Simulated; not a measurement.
# F on a two-dimensional sheet of TiSe₂ of the 1H type: a probe moved over the surface at fixed height

Method: DFT PBE+D3(BJ), scalar-relativistic, plane waves, PAW.

## 1. The system as given

The structure is hexagonal, space group P-6m2 (No. 187). The conventional cell has a = 3.612 Å, b = 3.612 Å, c = 32.000 Å, α = 90.00°, β = 90.00°, γ = 120.00°. Around Ti (site symmetry -6m2) lie 6 Se at 2.69 Å. Around Se (site symmetry 3m) lie 3 Ti at 2.69 Å.

Structure file:

```
CELL_PARAMETERS angstrom
3.61197 0.00000 0.00000
-1.80598 3.12806 0.00000
0.00000 0.00000 32.00000
ATOMIC_POSITIONS crystal
Ti 0.00000 0.00000 0.50000
Se 0.33333 0.66667 0.55298
Se 0.33333 0.66667 0.44702
```

## 6. Plan of the scan

Atoms count from 1 in the order of the input.

F is moved over the surface cell at a fixed height above a rigid substrate; the origin of the map has the adsorbate above Se2; the height is held at 2.20 Å.

The axes are (1) position of F4 along the first surface vector, from above Se2: 6 values from 0.000 to 0.833, periodic; (2) position of F4 along the second surface vector, from above Se2: 6 values from 0.000 to 0.833, periodic.

Nothing else is relaxed. Points are written as (first, second).

The two vectors of the plane (Å): (3.448, 0.000, 0.000); (-1.724, 2.986, 0.000).

(The set-up runs are not shown.)

## 7. The run at (0/6, 0/6) of the map's two axes

File input.yaml:

```yaml
crystal:
  lattice:
    - [3.4481400752, 0.0, 0.0]
    - [-1.7240700376, 2.9861769009, 0.0]
    - [0.0, 0.0, 20.2457336307]
  atoms:
    - { symbol: Ti, position: [0.0, 0.0, 0.277730949] }
    - { symbol: Se, position: [0.3333333333, 0.6666666667, 0.3578894084] }
    - { symbol: Se, position: [0.3333333333, 0.6666666667, 0.1975724897] }
    - { symbol: F, position: [0.3333333333, 0.6666666667, 0.4665542777], spin: 1.0 }
basis:
  ecutwfc: 420
kpoints:
  mp_grid: { grid: [9, 9, 1] }
hamiltonian:
  xc: pbe
  dispersion: d3bj
scf:
  occupations: { method: gaussian, width: 0.05 }
output:
  forces: true
  eigenvalues: true
  populations: true
magnetization:
  spin_polarized: true
efield:
  axis: 3
  dipole_correction: true
  ramp_width: 0.04
```

Command:

```console
> dft run input.yaml --threads 1 --pin off --max-ram 3072MiB --backend cpu --events-out ev --progress --plain --runs-dir out
```

Q: Estimate wall time and peak memory on 1 thread of Intel Xeon 6975P-C (Granite Rapids), shared host.

About 11 s, with a peak of 0.56 GiB.
